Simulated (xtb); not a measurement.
**GFN2-xTB run of [CH6CuNO3]+ ([Cu(H2O)3(CN)]+)**

Wanted: an optimisation with harmonic vibrations of [CH6CuNO3]+ ([Cu(H2O)3(CN)]+). 

The results are computed with xtb 6.7.1.

3 further runs of the same task are left out: 3 set aside as unsound or not needed.

## (1) The molecule

[CH6CuNO3]+ has 12 atoms, charge +1, and is taken as a doublet. As SMILES, `N#[C][Cu+](<-[OH2])(<-[OH2])<-[OH2]`. Geometry: a GFN2-xTB relaxation, a rough one for these elements and not checked as a minimum. This is one conformer, not always the lowest. The run starts from this shape.

Bond lengths: Cu1–O2 2.100 Å, Cu1–O5 2.083 Å, Cu1–O8 2.087 Å, Cu1–C11 1.938 Å, C11–N12 1.141 Å, O2–H3 0.965 Å, O2–H4 0.965 Å, O5–H6 0.965 Å, O5–H7 0.965 Å, O8–H9 0.965 Å, O8–H10 0.965 Å. Some angles: O2–Cu1–O5 85.4°, O2–Cu1–O8 148.2°, O2–Cu1–C11 98.5°, O5–Cu1–O8 85.5°, O5–Cu1–C11 163.5°, O8–Cu1–C11 98.8°, Cu1–C11–N12 180.0°, Cu1–O2–H3 111.6°, Cu1–O2–H4 113.7°, Cu1–O5–H6 114.6°.

## (2) An optimisation with harmonic vibrations at GFN2-xTB

File start.xyz:

```xyz
12
CH6CuNO3
Cu    -0.02342    -0.18788    -0.16012
O      2.02325     0.04430     0.24802
H      2.56937    -0.29430    -0.47254
H      2.30995    -0.39682     1.05732
O     -0.00098     1.85214    -0.57843
H      0.85832     2.27662    -0.46559
H     -0.66256     2.37428    -0.10775
O     -1.99802     0.12496     0.43885
H     -2.30930    -0.50400     1.10140
H     -2.60799     0.08445    -0.30846
C     -0.06632    -2.11859    -0.32734
N     -0.09230    -3.25516    -0.42537
```

Started as:

```sh
$ xtb start.xyz --ohess vtight --chrg 1 --uhf 1 > xtb.out 2> xtb.err
```

The log of the run:

```text
* xtb version 6.7.1
   ID    Z sym.   atoms
    1   29 Cu     1
    2    8 O      2, 5, 8
    3    1 H      3, 4, 6, 7, 9, 10
    4    6 C      11
    5    7 N      12

           -------------------------------------------------
          |                Calculation Setup                |
           -------------------------------------------------

          program call               : xtb start.xyz --ohess vtight --chrg 1 --uhf 1
          coordinate file            : start.xyz
          omp threads                :                     1

molecular fragmentation (1/2 indicates fragments):
111111111122
# atoms in fragment 1/2:    10     2
 fragment masses (1/2) :      117.59       26.02
CMA distance (Bohr)    :   5.579
constraining FC (au)   :  0.0500

           -------------------------------------------------
          |                 G F N 2 - x T B                 |
           -------------------------------------------------

      * Hamiltonian:
        H0-scaling (s, p, d)           1.850000    2.230000    2.230000
        zeta-weighting                 0.500000
      * Dispersion:
        s8                             2.700000
        a1                             0.520000
        a2                             5.000000
        s9                             5.000000
      * Repulsion:
        kExp                           1.500000    1.000000
        rExp                           1.000000
      * Coulomb:
        alpha                          2.000000
        third order                    shell-resolved
        anisotropic                    true
        a3                             3.000000
        a5                             4.000000
        cn-shift                       1.200000
        cn-exp                         4.000000
        max-rad                        5.000000

          ...................................................
          :                      SETUP                      :
          :.................................................:
          :  # basis functions                  36          :
          :  # atomic orbitals                  35          :
          :  # shells                           19          :
          :  # electrons                        43          :
          :  max. iterations                   250          :
          :  Hamiltonian                  GFN2-xTB          :
          :  restarted?                      false          :
          :  GBSA solvation                  false          :
          :  PC potential                    false          :
          :  electronic temp.          300.0000000     K    :
          :  accuracy                    1.0000000          :
          :  -> integral cutoff          0.2500000E+02      :
          :  -> integral neglect         0.1000000E-07      :
          :  -> SCF convergence          0.1000000E-05 Eh   :
          :  -> wf. convergence          0.1000000E-03 e    :
          :  Broyden damping             0.4000000          :
          :  net charge                          1          :
          :  unpaired electrons                  1          :
          ...................................................

 iter      E             dE          RMSdq      gap      omega  full diag
   1    -23.8165752 -0.238166E+02  0.691E+00    4.96       0.0  T
   2    -23.7880138  0.285615E-01  0.583E+00    4.33       1.0  T
   3    -23.9262329 -0.138219E+00  0.335E+00    4.74       1.0  T
[... 10 lines of this table left out ...]
  14    -23.9433859 -0.250880E-08  0.956E-05    4.45     302.0  T

   *** convergence criteria satisfied after 14 iterations ***

         #    Occupation            Energy/Eh            Energy/eV
      -------------------------------------------------------------
         1        2.0000           -0.8933095             -24.3082
       ...           ...                  ...                  ...
        16        2.0000           -0.6391301             -17.3916
        17        2.0000           -0.5940137             -16.1639
        18        2.0000           -0.5913105             -16.0904
[... 8 lines of this table left out ...]
        27                         -0.1314722              -3.5775
       ...                                ...                  ...
        35                          0.8989553              24.4618
      -------------------------------------------------------------
                  HL-Gap            0.1633963 Eh            4.4462 eV
             Fermi-level           -0.5020282 Eh          -13.6609 eV

 SCC (total)                   0 d,  0 h,  0 min,  0.011 sec
 SCC setup                      ...        0 min,  0.000 sec (  0.947%)
 Dispersion                     ...        0 min,  0.000 sec (  0.524%)
 classical contributions        ...        0 min,  0.000 sec (  0.112%)
 integral evaluation            ...        0 min,  0.001 sec ( 10.963%)
 iterations                     ...        0 min,  0.007 sec ( 61.460%)
 molecular gradient             ...        0 min,  0.003 sec ( 24.315%)
 printout                       ...        0 min,  0.000 sec (  1.549%)

[... 3 lines left out ...]
         :: total energy             -23.736361965594 Eh    ::
[... 32 lines left out ...]
          :   energy convergence         0.1000000E-06 Eh   :
          :   grad. convergence          0.2000000E-03 Eh/α :
[... 26 lines left out ...]
 * total energy  :   -23.7363620 Eh     change       -0.1201883E-10 Eh
[... 18 lines left out ...]
 * total energy  :   -23.7363641 Eh     change       -0.2140175E-05 Eh
[... 18 lines left out ...]
 * total energy  :   -23.7363656 Eh     change       -0.1469897E-05 Eh
[... 18 lines left out ...]
 * total energy  :   -23.7363693 Eh     change       -0.3677780E-05 Eh
[... 18 lines left out ...]
 * total energy  :   -23.7363750 Eh     change       -0.5708452E-05 Eh
[... 16 lines left out ...]
 * total energy  :   -23.7363813 Eh     change       -0.6323637E-05 Eh
[... 16 lines left out ...]
 * total energy  :   -23.7363867 Eh     change       -0.5368708E-05 Eh
[... 18 lines left out ...]
 * total energy  :   -23.7363904 Eh     change       -0.3745079E-05 Eh
[... 16 lines left out ...]
 * total energy  :   -23.7363915 Eh     change       -0.1116439E-05 Eh
[... 18 lines left out ...]
 * total energy  :   -23.7363939 Eh     change       -0.2382453E-05 Eh
[... 17 lines left out ...]
 * total energy  :   -23.7363954 Eh     change       -0.1523030E-05 Eh
[... 16 lines left out ...]
 * total energy  :   -23.7363964 Eh     change       -0.9466612E-06 Eh
[... 18 lines left out ...]
 * total energy  :   -23.7363973 Eh     change       -0.9358316E-06 Eh
[... 16 lines left out ...]
 * total energy  :   -23.7363976 Eh     change       -0.3035301E-06 Eh
[... 17 lines left out ...]
 * total energy  :   -23.7363979 Eh     change       -0.2474173E-06 Eh
[... 16 lines left out ...]
 * total energy  :   -23.7363980 Eh     change       -0.1401664E-06 Eh
[... 18 lines left out ...]
 * total energy  :   -23.7363982 Eh     change       -0.1962099E-06 Eh
[... 18 lines left out ...]
 * total energy  :   -23.7363983 Eh     change       -0.1288873E-06 Eh
[... 17 lines left out ...]
 * total energy  :   -23.7363984 Eh     change       -0.1284876E-06 Eh
[... 16 lines left out ...]
 * total energy  :   -23.7363986 Eh     change       -0.1222653E-06 Eh
[... 27 lines left out ...]
 * total energy  :   -23.7363987 Eh     change       -0.9955094E-07 Eh
[... 4 lines left out ...]
   *** GEOMETRY OPTIMIZATION CONVERGED AFTER 21 ITERATIONS ***
[... 2 lines left out ...]
 total energy gain   :        -0.0000367 Eh       -0.0230 kcal/mol
[... 15 lines left out ...]
 final structure:
[... 39 lines left out ...]
          |                Final Singlepoint                |
[... 18 lines left out ...]
          :  -> SCF convergence          0.1000000E-05 Eh   :
          :  -> wf. convergence          0.1000000E-03 e    :
[... 10 lines left out ...]
   *** convergence criteria satisfied after 3 iterations ***
[... 28 lines left out ...]
         :: total energy             -23.736398670905 Eh    ::
[... 23 lines left out ...]
writing file <hessian>, containing the non-mass-weighted Hessian matrix in atomic units (Eₕ/Bohr²).
[... 56 lines left out ...]
molecular dipole:
[... 29 lines left out ...]
 * 2 distinct bonds (by element types)

   Z      Z             #   av. dist./Å        max./Å        min./Å
   6 C    7 N           1     1.1411303     1.1411303     1.1411303
   1 H    8 O           6     0.9655455     0.9658390     0.9653236

           -------------------------------------------------
          |               Frequency Printout                |
           -------------------------------------------------
 projected vibrational frequencies (cm⁻¹)
eigval :       -0.00    -0.00    -0.00     0.00     0.00     0.00
eigval :       31.13    61.50    70.43    85.86   110.00   125.70
eigval :      157.07   197.64   212.74   253.37   266.41   297.53
eigval :      329.29   387.76   493.92   498.41   521.84   530.44
eigval :      548.01   571.11  1454.52  1472.78  1475.82  2355.28
eigval :     3522.50  3524.08  3532.03  3540.67  3542.94  3544.18
 reduced masses (amu)
    1:      9.81    2:      9.31    3:      9.18    4:      9.19    5:      8.09    6:      4.87
    7:      4.26    8:      1.90    9:      1.78   10:      8.56   11:      5.24   12:      4.59
   13:      1.18   14:      4.44   15:      1.06   16:     11.67   17:     11.00   18:      6.53
   19:      6.47   20:     11.90   21:      1.14   22:      1.07   23:      1.14   24:      1.12
   25:      1.17   26:      1.23   27:      1.09   28:      1.09   29:      1.08   30:     12.83
   31:      1.08   32:      1.08   33:      1.08   34:      1.04   35:      1.04   36:      1.04
 IR intensities (km·mol⁻¹)
    1:      0.63    2:      4.16    3:     10.27    4:      9.80    5:      3.04    6:      0.47
    7:      8.89    8:      0.11    9:     11.45   10:      1.94   11:      1.75   12:      0.14
   13:     87.21   14:     10.35   15:     35.84   16:      0.66   17:      7.63   18:     39.34
   19:      8.72   20:     15.78   21:    223.39   22:     11.08   23:      1.23   24:    311.93
   25:    369.71   26:    487.42   27:    224.65   28:    196.87   29:     52.67   30:    125.64
   31:     12.68   32:    188.36   33:    113.20   34:    106.93   35:     11.34   36:     87.23
 Raman intensities (Ä⁴*amu⁻¹)
    1:      0.00    2:      0.00    3:      0.00    4:      0.00    5:      0.00    6:      0.00
    7:      0.00    8:      0.00    9:      0.00   10:      0.00   11:      0.00   12:      0.00
   13:      0.00   14:      0.00   15:      0.00   16:      0.00   17:      0.00   18:      0.00
   19:      0.00   20:      0.00   21:      0.00   22:      0.00   23:      0.00   24:      0.00
Molecule has the following symmetry elements: (sigma)
It seems to be the Cs point group
   25:      0.00   26:      0.00   27:      0.00   28:      0.00   29:      0.00   30:      0.00
   31:      0.00   32:      0.00   33:      0.00   34:      0.00   35:      0.00   36:      0.00
 output can be read by thermo (or use thermo option).
 writing <g98.out> molden fake output.
 recommended (thermochemical) frequency scaling factor: 1.0
           -------------------------------------------------
          |             Thermodynamic Functions             |
           -------------------------------------------------

cs  symmetry found (for desy threshold:  0.10E+00) used in thermo

          ...................................................
          :                      SETUP                      :
          :.................................................:
          :  # frequencies                          30      :
          :  # imaginary freq.                       0      :
          :  linear?                             false      :
          :  only rotor calc.                    false      :
          :  symmetry                               cs      :
          :  rotational number                       1      :
          :  scaling factor                  1.0000000      :
          :  rotor cutoff                   50.0000000 cm⁻¹ :
          :  imag. cutoff                  -20.0000000 cm⁻¹ :
          :.................................................:

    mode    ω/cm⁻¹     T·S(HO)/kcal·mol⁻¹    T·S(FR)/kcal·mol⁻¹   T·S(vib)
   ------------------------------------------------------------------------
       1     31.13    -1.71608 ( 13.07%)    -1.19631 ( 86.93%)    -1.26425
       2     61.50    -1.31436 ( 69.60%)    -0.99493 ( 30.40%)    -1.21725
       3     70.43    -1.23471 ( 79.75%)    -0.95480 ( 20.25%)    -1.17802
[... 8 lines of this table left out ...]
      12    297.53    -0.42658 ( 99.92%)    -0.52815 (  0.08%)    -0.42666
   ------------------------------------------------------------------------

   temp. (K)  partition function   enthalpy   heat capacity  entropy
                                   cal/mol     cal/K/mol   cal/K/mol   J/K/mol
 298.15  VIB  0.457E+05             6089.533     31.454     39.607
         ROT  0.333E+06              888.727      2.981     28.249
         INT  0.152E+11             6978.260     34.434     67.856
         TR   0.527E+26             1481.212      4.968     40.797
         TOT                        8459.4724    39.4024   108.6531   454.6046

       T/K    H(0)-H(T)+PV         H(T)/Eh          T*S/Eh         G(T)/Eh
   ------------------------------------------------------------------------
    298.15    0.134810E-01    0.902894E-01    0.516246E-01    0.386648E-01
   ------------------------------------------------------------------------

         :::::::::::::::::::::::::::::::::::::::::::::::::::::
         ::                  THERMODYNAMIC                  ::
         :::::::::::::::::::::::::::::::::::::::::::::::::::::
         :: total free energy         -23.697733887143 Eh   ::
         ::.................................................::
         :: total energy              -23.736398671050 Eh   ::
         :: zero point energy           0.076808350443 Eh   ::
         :: G(RRHO) w/o ZPVE           -0.038143566537 Eh   ::
         :: G(RRHO) contrib.            0.038664783907 Eh   ::
         :::::::::::::::::::::::::::::::::::::::::::::::::::::

optimized geometry written to: xtbopt.xyz

           -------------------------------------------------
          | TOTAL ENERGY              -23.736398671050 Eh   |
          | TOTAL ENTHALPY            -23.646109293304 Eh   |
          | TOTAL FREE ENERGY         -23.697733887143 Eh   |
          | GRADIENT NORM               0.000094070598 Eh/α |
          | HOMO-LUMO GAP               4.432749822868 eV   |
           -------------------------------------------------

------------------------------------------------------------------------
------------------------------------------------------------------------
 total:
 * wall-time:     0 d,  0 h,  0 min,  0.710 sec
 *  cpu-time:     0 d,  0 h,  0 min,  0.709 sec
 * ratio c/w:     0.998 speedup
 SCF:
 * wall-time:     0 d,  0 h,  0 min,  0.011 sec
 *  cpu-time:     0 d,  0 h,  0 min,  0.011 sec
 * ratio c/w:     1.000 speedup
 ANC optimizer:
 * wall-time:     0 d,  0 h,  0 min,  0.159 sec
 *  cpu-time:     0 d,  0 h,  0 min,  0.158 sec
 * ratio c/w:     0.993 speedup
 analytical hessian:
 * wall-time:     0 d,  0 h,  0 min,  0.529 sec
 *  cpu-time:     0 d,  0 h,  0 min,  0.529 sec
 * ratio c/w:     1.000 speedup
```

Standard error:

```text
normal termination of xtb
```

It also wrote vibspectrum:

```text
$vibrational spectrum
#  mode     symmetry     wave number   IR intensity    selection rules
#                         cm**(-1)      (km*mol⁻¹)        IR
     1                      -0.00         0.00000          -
     2                      -0.00         0.00000          -
     3                      -0.00         0.00000          -
     4                       0.00         0.00000          -
     5                       0.00         0.00000          -
     6                       0.00         0.00000          -
     7        a             31.13         8.88665         YES
     8        a             61.50         0.10829         YES
     9        a             70.43        11.44871         YES
    10        a             85.86         1.94136         YES
    11        a            110.00         1.74913         YES
    12        a            125.70         0.14186         YES
    13        a            157.07        87.21285         YES
    14        a            197.64        10.34966         YES
    15        a            212.74        35.84056         YES
    16        a            253.37         0.66088         YES
    17        a            266.41         7.62641         YES
    18        a            297.53        39.33593         YES
    19        a            329.29         8.72495         YES
    20        a            387.76        15.78154         YES
    21        a            493.92       223.38630         YES
    22        a            498.41        11.07932         YES
    23        a            521.84         1.22626         YES
    24        a            530.44       311.92568         YES
    25        a            548.01       369.70634         YES
    26        a            571.11       487.42414         YES
    27        a           1454.52       224.64916         YES
    28        a           1472.78       196.87242         YES
    29        a           1475.82        52.66866         YES
    30        a           2355.28       125.63717         YES
    31        a           3522.50        12.68265         YES
    32        a           3524.08       188.35517         YES
    33        a           3532.03       113.19838         YES
    34        a           3540.67       106.93494         YES
    35        a           3542.94        11.33735         YES
    36        a           3544.18        87.23423         YES
$end
```

It also wrote xtbopt.xyz:

```text
12
 energy: -23.736398670905 gnorm: 0.000093980275 xtb: 6.7.1 (unknown-commit)
Cu          -0.01146599164985       -0.18374527813183       -0.14889223672548
O            2.03758734019218        0.02425109097955        0.24364003057744
H            2.57109347435445       -0.18591925392296       -0.53307422016912
H            2.35292922097918       -0.52982106811890        0.96849384188909
O            0.03619027476395        1.85769218722462       -0.55177131330761
H            0.84580740269657        2.30586697721412       -0.27525989433198
H           -0.71939240871145        2.35510478433959       -0.21336280424388
O           -2.01163675182012        0.14629743231339        0.38367986335142
H           -2.31177309607756       -0.39531651356066        1.12428131083894
H           -2.60863386394245       -0.02106155009374       -0.35642590192386
C           -0.07280581521061       -2.11769596592704       -0.28192759051600
N           -0.10789978560948       -3.25565284233369       -0.35939108543872
```

It took 0.72 s on 1 thread of Arm Neoverse N1, shared host.

## (3) Outcome

Level: GFN2-xTB.

| quantity | value |
| --- | --- |
| total energy at the end | -23.73640 Eh |
| HOMO energy (partly filled) | -14.48 eV |
| LUMO energy | -10.05 eV |
| dispersion energy | -14.17 kJ/mol |
| mean polarisability (D4 model) | 69.5 bohr³ |
| lowest harmonic wavenumber | 31 cm⁻¹ |
| highest harmonic wavenumber | 3544 cm⁻¹ |
| zero-point energy | 201.7 kJ/mol |

What this shows: At the final geometry: Bond lengths: Cu1–O2 2.097 Å, Cu1–O5 2.081 Å, Cu1–O8 2.096 Å, Cu1–C11 1.939 Å, C11–N12 1.141 Å, O2–H3 0.965 Å, O2–H4 0.965 Å, O5–H6 0.966 Å, O5–H7 0.966 Å, O8–H9 0.965 Å, O8–H10 0.965 Å. Some angles: O2–Cu1–O5 85.2°, O2–Cu1–O8 150.4°, O2–Cu1–C11 98.2°, O5–Cu1–O8 85.2°, O5–Cu1–C11 164.9°, O8–Cu1–C11 98.3°, Cu1–C11–N12 179.9°, Cu1–O2–H3 111.6°, Cu1–O2–H4 113.8°, Cu1–O5–H6 114.8°. All 30 modes are real, so the shape is a minimum at this level.
